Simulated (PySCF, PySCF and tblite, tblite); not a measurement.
# C₃H₃FO₃: telling isomers apart by computed NMR

Aim: see whether computed shieldings tell isomers of C₃H₃FO₃ apart.

Computed with tblite 0.8.0 (tight binding) and PySCF 2.14.0 (DFT, with response routines of our own); each step states its level. Atoms count from 0 throughout.

## Step 1: The molecule as given

10 atoms, charge 0, multiplicity 1; geometry from: MMFF94s geometry. This is the first candidate.

Bonds of the start (Å): C1–H7 1.11, C1–O2 1.35, C3–C5 1.53, C3–F4 1.35, C3–H8 1.10, C5–H9 1.10, C5–O6 1.23, O0–C1 1.21, O2–C3 1.43.

## Step 2: GFN2-xTB relaxation, isomer A, conformer 1

What the job is given:

```
{"job": {"xc": "GFN2-xTB", "basis": "xTB", "kind": "relax"}, "charge": 0, "multiplicity": 1}
O      1.352000     1.358100     0.017900
C      1.639900     0.183300     0.006000
O      0.832500    -0.871000    -0.227300
C     -0.515600    -0.473500    -0.497900
F     -0.535900     0.232300    -1.644000
C     -1.250400     0.230700     0.638300
O     -1.022900     0.050000     1.832600
H      2.664500    -0.196500     0.222100
H     -1.081600    -1.395600    -0.690300
H     -2.073600     0.886700     0.320000
```

On the command line:

```sh
> OMP_NUM_THREADS=1 python ens_run.py task.json out
```

This one command runs the whole study; its stages follow in the order run.

Log:

```text
step      E/eV     max force
  0    -675.80674    2.822
  1    -675.82350    4.146
  2    -675.92965    0.413
  3    -675.93618    0.245
  4    -675.94810    0.647
  5    -675.95390    0.434
  6    -675.95876    0.203
  7    -675.96333    0.159
  8    -675.96535    0.177
  9    -675.96835    0.171
 10    -675.97067    0.133
 11    -675.97395    0.183
 12    -675.97695    0.196
 13    -675.97918    0.127
 14    -675.98091    0.146
 15    -675.98325    0.189
 16    -675.98694    0.323
 17    -675.99239    0.399
 18    -675.99902    0.327
 19    -676.00566    0.282
 20    -676.01060    0.248
 21    -676.01462    0.213
 22    -676.01761    0.185
 23    -676.01955    0.300
 24    -676.02098    0.193
 25    -676.02398    0.132
 26    -676.02723    0.118
 27    -676.03000    0.123
 28    -676.03450    0.172
 29    -676.04209    0.318
 30    -676.04864    0.413
 31    -676.05519    0.232
 32    -676.05782    0.137
 33    -676.05986    0.127
 34    -676.06122    0.117
 35    -676.06207    0.090
 36    -676.06265    0.088
 37    -676.06347    0.092
 38    -676.06458    0.105
 39    -676.06556    0.074
 40    -676.06615    0.066
 41    -676.06654    0.055
 42    -676.06690    0.069
 43    -676.06726    0.070
 44    -676.06759    0.058
 45    -676.06785    0.054
 46    -676.06808    0.059
 47    -676.06834    0.073
 48    -676.06859    0.040
 49    -676.06859    0.040
 50    -676.06866    0.038
 51    -676.06877    0.028
 52    -676.06885    0.025
 53    -676.06893    0.019
 54    -676.06898    0.023
 55    -676.06905    0.023
 56    -676.06911    0.019
 57    -676.06914    0.020
 58    -676.06916    0.018
 59    -676.06918    0.016
 60    -676.06921    0.013
 61    -676.06923    0.012
 62    -676.06924    0.009
 63    -676.06924    0.006
 64    -676.06925    0.004
 65    -676.06925    0.004
 66    -676.06925    0.005
 67    -676.06925    0.006
 68    -676.06926    0.006
 69    -676.06926    0.005
 70    -676.06926    0.004
```

Gain 0.263 eV; displacement 0.35 Å root mean square.

**GFN2-xTB relaxation, isomer A, conformer 2**

What the job is given:

```
{"job": {"xc": "GFN2-xTB", "basis": "xTB", "kind": "relax"}, "charge": 0, "multiplicity": 1}
O      1.694200     0.717600    -0.837800
C      1.662900    -0.244300    -0.105200
O      0.673200    -0.596800     0.745300
C     -0.472200     0.251200     0.596800
F     -1.200600     0.080200     1.757600
C     -1.335800    -0.095700    -0.609200
O     -1.076800    -0.962600    -1.440000
H      2.497300    -0.968400     0.009300
H     -0.191300     1.300200     0.563800
H     -2.241900     0.523300    -0.703000
```

Log:

```text
step      E/eV     max force
  0    -675.73889    2.954
  1    -675.77103    4.425
  2    -675.87309    0.587
  3    -675.87778    0.214
  4    -675.88071    0.305
  5    -675.88324    0.293
  6    -675.88538    0.129
  7    -675.88636    0.097
  8    -675.88719    0.108
  9    -675.88791    0.102
 10    -675.88851    0.080
 11    -675.88938    0.102
 12    -675.89103    0.171
 13    -675.89436    0.233
 14    -675.89964    0.245
 15    -675.90318    0.192
 16    -675.90556    0.187
 17    -675.90700    0.192
 18    -675.90994    0.182
 19    -675.91252    0.149
 20    -675.91499    0.170
 21    -675.91714    0.147
 22    -675.91884    0.196
 23    -675.91976    0.129
 24    -675.92079    0.123
 25    -675.92166    0.123
 26    -675.92279    0.080
 27    -675.92330    0.076
 28    -675.92384    0.058
 29    -675.92439    0.068
 30    -675.92534    0.101
 31    -675.92605    0.217
 32    -675.92745    0.100
 33    -675.92812    0.076
 34    -675.92877    0.059
 35    -675.92910    0.061
 36    -675.92959    0.075
 37    -675.93000    0.101
 38    -675.93079    0.137
 39    -675.93280    0.171
 40    -675.93555    0.250
 41    -675.93879    0.225
 42    -675.94277    0.170
 43    -675.94331    0.443
 44    -675.94274    0.556
 45    -675.94939    0.158
 46    -675.95142    0.132
 47    -675.95291    0.412
 48    -675.95559    0.096
 49    -675.95630    0.083
 50    -675.95729    0.110
 51    -675.95767    0.088
 52    -675.95850    0.096
 53    -675.95912    0.067
 54    -675.95983    0.101
 55    -675.96044    0.102
 56    -675.96099    0.097
 57    -675.96143    0.069
 58    -675.96179    0.110
 59    -675.96219    0.064
 60    -675.96264    0.058
 61    -675.96295    0.049
 62    -675.96345    0.055
 63    -675.96383    0.097
 64    -675.96401    0.056
 65    -675.96431    0.080
 66    -675.96455    0.095
 67    -675.96487    0.089
 68    -675.96514    0.069
 69    -675.96529    0.028
 70    -675.96529    0.028
 71    -675.96532    0.027
 72    -675.96536    0.015
 73    -675.96537    0.009
 74    -675.96538    0.006
 75    -675.96539    0.007
 76    -675.96539    0.007
 77    -675.96539    0.010
 78    -675.96539    0.004
 79    -675.96539    0.004
 80    -675.96540    0.007
 81    -675.96540    0.007
 82    -675.96540    0.005
 83    -675.96541    0.004
 84    -675.96541    0.004
```

Gain 0.227 eV; displacement 0.59 Å root mean square.

## Step 3: Shieldings, isomer A, conformer 1: PBE0/pcSseg-1

What the job is given:

```
{"job": {"xc": "PBE0", "basis": "pcSseg-1", "kind": "nmr", "pop": true}, "charge": 0, "multiplicity": 1}
O      1.054932     1.225099     0.492309
C      1.540938     0.218736     0.074165
O      0.851345    -0.804260    -0.423442
C     -0.535760    -0.582953    -0.527012
F     -0.783701     0.009415    -1.731313
C     -1.081020     0.311451     0.603364
O     -1.149110    -0.057096     1.737422
H      2.613396    -0.014522     0.049868
H     -1.018654    -1.568734    -0.533338
H     -1.483483     1.267519     0.235450
```

Log:

```text
coarse grid: 9464 points
cycle   1  E = -440.7674073389  dE =  1.397e+00  |g| = 1.189e+00  |ddm| = 2.835e+00
cycle   2  E = -440.0112685125  dE =  7.561e-01  |g| = 2.335e+00  |ddm| = 2.300e+00
cycle   3  E = -441.0160603535  dE = -1.005e+00  |g| = 2.614e-01  |ddm| = 1.766e+00
cycle   4  E = -441.0261320217  dE = -1.007e-02  |g| = 1.173e-01  |ddm| = 2.130e-01
cycle   5  E = -441.0283325660  dE = -2.201e-03  |g| = 1.904e-02  |ddm| = 6.532e-02
cycle   6  E = -441.0283761364  dE = -4.357e-05  |g| = 1.224e-02  |ddm| = 1.619e-02
cycle   7  E = -441.0284012792  dE = -2.514e-05  |g| = 3.061e-03  |ddm| = 7.562e-03
cycle   8  E = -441.0284028699  dE = -1.591e-06  |g| = 9.158e-04  |ddm| = 2.547e-03
final grid: 94968 points
cycle   9  E = -441.1083499533  dE = -7.575e-06  |g| = 1.521e-02  |ddm| = 1.852e-02
cycle  10  E = -441.1082648540  dE =  8.510e-05  |g| = 2.663e-02  |ddm| = 2.166e-02
cycle  11  E = -441.1083883543  dE = -1.235e-04  |g| = 2.622e-03  |ddm| = 1.523e-02
cycle  12  E = -441.1083895509  dE = -1.197e-06  |g| = 2.388e-04  |ddm| = 1.674e-03
cycle  13  E = -441.1083895597  dE = -8.789e-09  |g| = 9.856e-05  |ddm| = 1.954e-04
cycle  14  E = -441.1083895614  dE = -1.685e-09  |g| = 3.703e-05  |ddm| = 7.938e-05
cycle  15  E = -441.1083895616  dE = -1.845e-10  |g| = 1.538e-05  |ddm| = 2.501e-05
converged SCF energy = -441.1083895616

GIAO shielding tensors (ppm)
atom      isotropic    diamagn.    paramagn.     s11        s22        s33       span
  0 O     -133.173     402.123    -535.297   -412.368   -243.465    256.314    668.682
  1 C       20.529     248.199    -227.670    -84.188     66.307     79.469    163.657
  2 O       69.007     398.552    -329.545    -80.997    136.511    151.507    232.504
  3 C       81.678     244.999    -163.321     60.630     72.266    112.137     51.507
  4 F      336.687     473.226    -136.539    222.242    386.168    401.651    179.409
  5 C       -8.781     249.400    -258.181   -102.499     -1.081     77.236    179.735
  6 O     -292.625     398.580    -691.205   -869.488   -391.129    382.741   1252.229
  7 H       23.651      26.497      -2.846     19.913     23.421     27.618      7.705
  8 H       26.078      28.395      -2.317     22.439     26.060     29.734      7.295
  9 H       21.671      28.701      -7.030     19.734     21.783     23.498      3.764
```

It took 15 s on 1 thread of Arm Neoverse V1, shared host.

Key values: HOMO -7.89 eV, LUMO -1.13 eV; dipole 2.32 D.

## Step 4: Shieldings, isomer A, conformer 2: PBE0/pcSseg-1

What the job is given:

```
{"job": {"xc": "PBE0", "basis": "pcSseg-1", "kind": "nmr", "pop": false}, "charge": 0, "multiplicity": 1}
O      2.169684     0.891405    -0.021274
C      1.834954    -0.238353     0.130975
O      0.575912    -0.678174     0.271211
C     -0.448469     0.276599     0.287265
F     -0.882735     0.428364     1.572771
C     -1.613553    -0.172264    -0.595090
O     -1.490375    -0.513671    -1.728894
H      2.502466    -1.110530     0.167634
H     -0.058228     1.257908    -0.042159
H     -2.580774    -0.136630    -0.064966
```

Log:

```text
coarse grid: 9464 points
cycle   1  E = -440.7647898735  dE =  1.378e+00  |g| = 1.195e+00  |ddm| = 2.823e+00
cycle   2  E = -439.9377527470  dE =  8.270e-01  |g| = 2.408e+00  |ddm| = 2.313e+00
cycle   3  E = -441.0157876483  dE = -1.078e+00  |g| = 2.852e-01  |ddm| = 1.777e+00
cycle   4  E = -441.0280773793  dE = -1.229e-02  |g| = 1.213e-01  |ddm| = 2.230e-01
cycle   5  E = -441.0303912677  dE = -2.314e-03  |g| = 2.698e-02  |ddm| = 6.544e-02
cycle   6  E = -441.0304935656  dE = -1.023e-04  |g| = 1.342e-02  |ddm| = 2.125e-02
cycle   7  E = -441.0305249928  dE = -3.143e-05  |g| = 2.819e-03  |ddm| = 8.215e-03
cycle   8  E = -441.0305263012  dE = -1.308e-06  |g| = 9.453e-04  |ddm| = 2.430e-03
final grid: 94968 points
cycle   9  E = -441.1098837956  dE = -8.437e-06  |g| = 1.504e-02  |ddm| = 1.897e-02
cycle  10  E = -441.1097946615  dE =  8.913e-05  |g| = 2.687e-02  |ddm| = 2.171e-02
cycle  11  E = -441.1099209984  dE = -1.263e-04  |g| = 2.976e-03  |ddm| = 1.551e-02
cycle  12  E = -441.1099225423  dE = -1.544e-06  |g| = 2.379e-04  |ddm| = 1.791e-03
cycle  13  E = -441.1099225506  dE = -8.286e-09  |g| = 1.230e-04  |ddm| = 2.519e-04
cycle  14  E = -441.1099225532  dE = -2.573e-09  |g| = 5.100e-05  |ddm| = 1.065e-04
cycle  15  E = -441.1099225536  dE = -3.909e-10  |g| = 1.576e-05  |ddm| = 3.284e-05
converged SCF energy = -441.1099225536

GIAO shielding tensors (ppm)
atom      isotropic    diamagn.    paramagn.     s11        s22        s33       span
  0 O     -100.046     400.945    -500.990   -385.109   -231.390    316.362    701.471
  1 C       23.156     246.644    -223.488    -86.636     75.186     80.918    167.554
  2 O       90.234     400.056    -309.822    -73.444    133.223    210.922    284.366
  3 C       87.328     246.124    -158.795     59.963     78.140    123.883     63.920
  4 F      345.388     472.562    -127.174    228.988    388.953    418.223    189.235
  5 C      -16.932     247.302    -264.234   -102.408    -26.727     78.338    180.746
  6 O     -396.936     398.671    -795.607  -1099.909   -476.920    386.022   1485.930
  7 H       23.502      26.440      -2.939     19.417     23.738     27.350      7.933
  8 H       24.686      30.692      -6.006     21.877     24.752     27.428      5.551
  9 H       21.545      26.810      -5.265     19.307     21.021     24.307      5.000
```

Run time: 11 s. Hardware: 1 thread of Arm Neoverse V1, shared host.

This run: HOMO -8.35 eV, LUMO -1.76 eV; dipole 1.13 D.

## Step 5: Averages, isomer A: properties at PBE0/pcSseg-1

What the job is given:

```
{"job": {"study": "conf", "smiles": "O=CO[C@H](F)C=O", "search": {"seed": 5482, "n_embed": 200, "ff_keep": 26, "window": 2.5, "nmax": 6, "temps": [250, 298.15, 350], "t_ref": 298.15, "order": 0.0005}, "level": {"nmr": {"xc": "PBE0", "basis": "pcSseg-1"}}, "kind": "conf"}, "charge": 0, "multiplicity": 1}
O      2.169684     0.891405    -0.021274
C      1.834954    -0.238353     0.130975
O      0.575912    -0.678174     0.271211
C     -0.448469     0.276599     0.287265
F     -0.882735     0.428364     1.572771
C     -1.613553    -0.172264    -0.595090
O     -1.490375    -0.513671    -1.728894
H      2.502466    -1.110530     0.167634
H     -0.058228     1.257908    -0.042159
H     -2.580774    -0.136630    -0.064966
```

Log:

```text
conformer  sym    E(xTB)   E(DFT)   G(298.15 K)  weight  dipole/D
    1     C1      0.000    0.590    1.764   0.0485    2.323
    2     C1      2.395    0.000    0.000   0.9515    1.131

mean shielding (ppm) by class
class atoms           250 K   298.15 K      350 K
  0 O  0           -101.172   -101.652   -102.162
  1 C  1             23.066     23.028     22.988
  2 O  2             89.512     89.205     88.878
  3 C  3             87.136     87.055     86.968
  4 F  4            345.092    344.966    344.832
  5 C  5            -16.655    -16.537    -16.412
  6 O  6           -393.388   -391.878   -390.272
  7 H  7             23.507     23.509     23.511
  8 H  8             24.733     24.753     24.775
  9 H  9             21.549     21.551     21.553
```

The search (ETKDG and KDG, MMFF94s, GFN2-xTB) embedded 200 structures, kept 8 distinct ones after the force field and 4 after xTB; 2 were carried on (window 2.5 kcal/mol at the search's own energies). Energies: PBE0/pcSseg-1 with D3(BJ).

Conformer by conformer (298 K):

```csv
no.,group,mirror pair,ΔE xTB,ΔE DFT,ΔG,weight (%),μ (D),O0–C1–O2–C3 (°),C1–O2–C3–F4 (°),F4–C3–C5–O6 (°),"A, B, C (GHz)"
1,C1,no,0.00,0.59,1.76,4.8,2.32,5,87,170,"3.25, 3.11, 2.05"
2,C1,no,2.40,0.00,0.00,95.2,1.13,-2,-105,-172,"4.13, 2.00, 1.54"
```

Energies in kcal/mol. ΔG holds xTB vibrations and rotation, symmetry numbers and mirror pairs.

Weights (%) by temperature:

```csv
no.,250 K,298 K,350 K
2,96.6,95.2,93.6
1,3.4,4.8,6.4
```

Other ways of weighting, at the same temperature:

```csv
scheme,2,1,mean μ (D)
DFT free energy,95,5,1.19
"DFT energy, symmetry counted",73,27,1.45
DFT energy alone,73,27,1.45
"xTB energy, symmetry counted",2,98,2.30
xTB free energy,11,89,2.19
lowest conformer only,100,0,1.13
equal weights,50,50,1.73
conformers found from three starts alone,100,0,1.13
```

Shifts against references run at the same level (17O H2O 336.1, 19F CFCl3 170.9, 1H TMS 31.72, 13C TMS 186.9 ppm of shielding), by class of atoms, at 298 K:

```csv
atoms,environment,no. 2,no. 1,average
C5,aldehyde carbonyl carbon,203.9,195.7,203.5
C1,ester carbonyl carbon,163.8,166.4,163.9
C3,"sp3 CH bonded to F and O, α to a carbonyl",99.6,105.2,99.9
H9,hydrogen on an aldehyde carbonyl carbon,10.17,10.05,10.17
H7,hydrogen on an ester carbonyl carbon,8.21,8.07,8.21
H8,"hydrogen on an sp3 CH bonded to F and O, α to a carbonyl",7.03,5.64,6.96
O6,aldehyde oxygen,733.0,628.7,728.0
O0,ester carbonyl oxygen,436.1,469.3,437.7
O2,ester alkoxy oxygen,245.8,267.1,246.9
F4,fluorine on an sp3 carbon,-174.4,-165.7,-174.0
```

Effective distances for nuclear Overhauser effects, ⟨r⁻⁶⟩^(−1/6) over all pairs of two classes (Å): H8···H9 2.89; H7···H8 3.51.

## Step 6: GFN2-xTB relaxation, isomer B, conformer 1

What the job is given:

```
{"job": {"xc": "GFN2-xTB", "basis": "xTB", "kind": "relax"}, "charge": 0, "multiplicity": 1}
O      1.300100     1.308300     0.033400
C      1.049600     0.121100    -0.051900
O      2.048500    -0.798900    -0.160100
C     -0.286500    -0.468800    -0.026100
O     -1.008200    -0.293100     1.227300
C     -1.492500     0.405000     0.068100
F     -2.661000    -0.050200    -0.502200
H      2.869600    -0.260300    -0.135300
H     -0.394000    -1.438600    -0.504000
H     -1.416600     1.480300     0.028300
```

Log:

```text
step      E/eV     max force
  0    -676.15129    3.138
  1    -676.32102    1.802
  2    -676.35621    1.344
  3    -676.37492    0.475
  4    -676.38358    0.296
  5    -676.39202    0.292
  6    -676.39625    0.175
  7    -676.39926    0.146
  8    -676.40109    0.105
  9    -676.40238    0.095
 10    -676.40325    0.072
 11    -676.40373    0.047
 12    -676.40404    0.049
 13    -676.40445    0.071
 14    -676.40511    0.089
 15    -676.40600    0.100
 16    -676.40681    0.080
 17    -676.40738    0.070
 18    -676.40794    0.076
 19    -676.40880    0.086
 20    -676.41014    0.136
 21    -676.41193    0.167
 22    -676.41394    0.146
 23    -676.41596    0.158
 24    -676.41783    0.149
 25    -676.41946    0.104
 26    -676.42063    0.088
 27    -676.42142    0.080
 28    -676.42209    0.087
 29    -676.42276    0.083
 30    -676.42327    0.144
 31    -676.42394    0.084
 32    -676.42456    0.080
 33    -676.42542    0.089
 34    -676.42588    0.079
 35    -676.42656    0.072
 36    -676.42715    0.078
 37    -676.42778    0.075
 38    -676.42822    0.055
 39    -676.42849    0.045
 40    -676.42866    0.052
 41    -676.42879    0.045
 42    -676.42888    0.025
 43    -676.42888    0.025
 44    -676.42891    0.019
 45    -676.42897    0.024
 46    -676.42899    0.024
 47    -676.42903    0.025
 48    -676.42907    0.015
 49    -676.42910    0.016
 50    -676.42914    0.020
 51    -676.42918    0.023
 52    -676.42922    0.017
 53    -676.42924    0.017
 54    -676.42926    0.016
 55    -676.42928    0.015
 56    -676.42929    0.014
 57    -676.42930    0.009
 58    -676.42931    0.007
 59    -676.42931    0.005
 60    -676.42931    0.004
```

The energy fell by 0.278 eV, and the atoms moved 0.23 Å (root mean square).

**GFN2-xTB relaxation, isomer B, conformer 2**

What the job is given:

```
{"job": {"xc": "GFN2-xTB", "basis": "xTB", "kind": "relax"}, "charge": 0, "multiplicity": 1}
O      1.475500    -1.779600    -0.016900
C      0.847800    -0.746200    -0.265500
O      1.361300     0.188200    -1.078400
C     -0.480600    -0.440200     0.264900
O     -0.479900     0.253900     1.542200
C     -0.975900     0.956200     0.390800
F     -2.336000     1.169600     0.322400
H      2.234300    -0.162100    -1.335700
H     -1.214600    -1.230100     0.149700
H     -0.423200     1.795000     0.004000
```

Log:

```text
step      E/eV     max force
  0    -676.05568    3.209
  1    -676.17500    3.885
  2    -676.26460    1.053
  3    -676.28259    0.474
  4    -676.29294    0.332
  5    -676.30329    0.354
  6    -676.30887    0.232
  7    -676.31305    0.185
  8    -676.31521    0.132
  9    -676.31681    0.104
 10    -676.31808    0.103
 11    -676.31906    0.089
 12    -676.31984    0.082
 13    -676.32083    0.118
 14    -676.32254    0.169
 15    -676.32523    0.191
 16    -676.32831    0.187
 17    -676.33085    0.143
 18    -676.33287    0.132
 19    -676.33485    0.171
 20    -676.33770    0.197
 21    -676.34090    0.186
 22    -676.34426    0.164
 23    -676.34746    0.210
 24    -676.35049    0.202
 25    -676.35013    0.716
 26    -676.35548    0.181
 27    -676.35797    0.141
 28    -676.36630    0.481
 29    -676.37082    0.261
 30    -676.37500    0.233
 31    -676.37006    1.240
 32    -676.38650    0.286
 33    -676.39030    0.165
 34    -676.38991    0.902
 35    -676.39831    0.179
 36    -676.40073    0.170
 37    -676.40660    0.226
 38    -676.40900    0.171
 39    -676.41402    0.114
 40    -676.41588    0.094
 41    -676.41667    0.060
 42    -676.41704    0.060
 43    -676.41746    0.066
 44    -676.41796    0.086
 45    -676.41859    0.133
 46    -676.41927    0.149
 47    -676.42003    0.129
 48    -676.42072    0.081
 49    -676.42118    0.045
 50    -676.42148    0.054
 51    -676.42174    0.050
 52    -676.42194    0.085
 53    -676.42207    0.047
 54    -676.42214    0.043
 55    -676.42218    0.040
 56    -676.42218    0.040
 57    -676.42219    0.040
 58    -676.42221    0.011
 59    -676.42222    0.010
 60    -676.42223    0.017
 61    -676.42224    0.016
 62    -676.42226    0.012
 63    -676.42228    0.014
 64    -676.42229    0.015
 65    -676.42231    0.017
 66    -676.42232    0.016
 67    -676.42234    0.012
 68    -676.42235    0.013
 69    -676.42236    0.012
 70    -676.42236    0.011
 71    -676.42237    0.011
 72    -676.42238    0.008
 73    -676.42238    0.006
 74    -676.42239    0.005
 75    -676.42239    0.004
 76    -676.42239    0.004
 77    -676.42239    0.004
 78    -676.42239    0.005
 79    -676.42240    0.005
 80    -676.42240    0.005
 81    -676.42240    0.006
 82    -676.42241    0.007
 83    -676.42241    0.006
 84    -676.42242    0.008
 85    -676.42242    0.010
 86    -676.42243    0.008
 87    -676.42244    0.005
 88    -676.42244    0.005
 89    -676.42244    0.004
 90    -676.42244    0.003
```

Relaxing gained 0.367 eV and moved the atoms by 0.45 Å on average (rms).

[end of part 1 of 4]
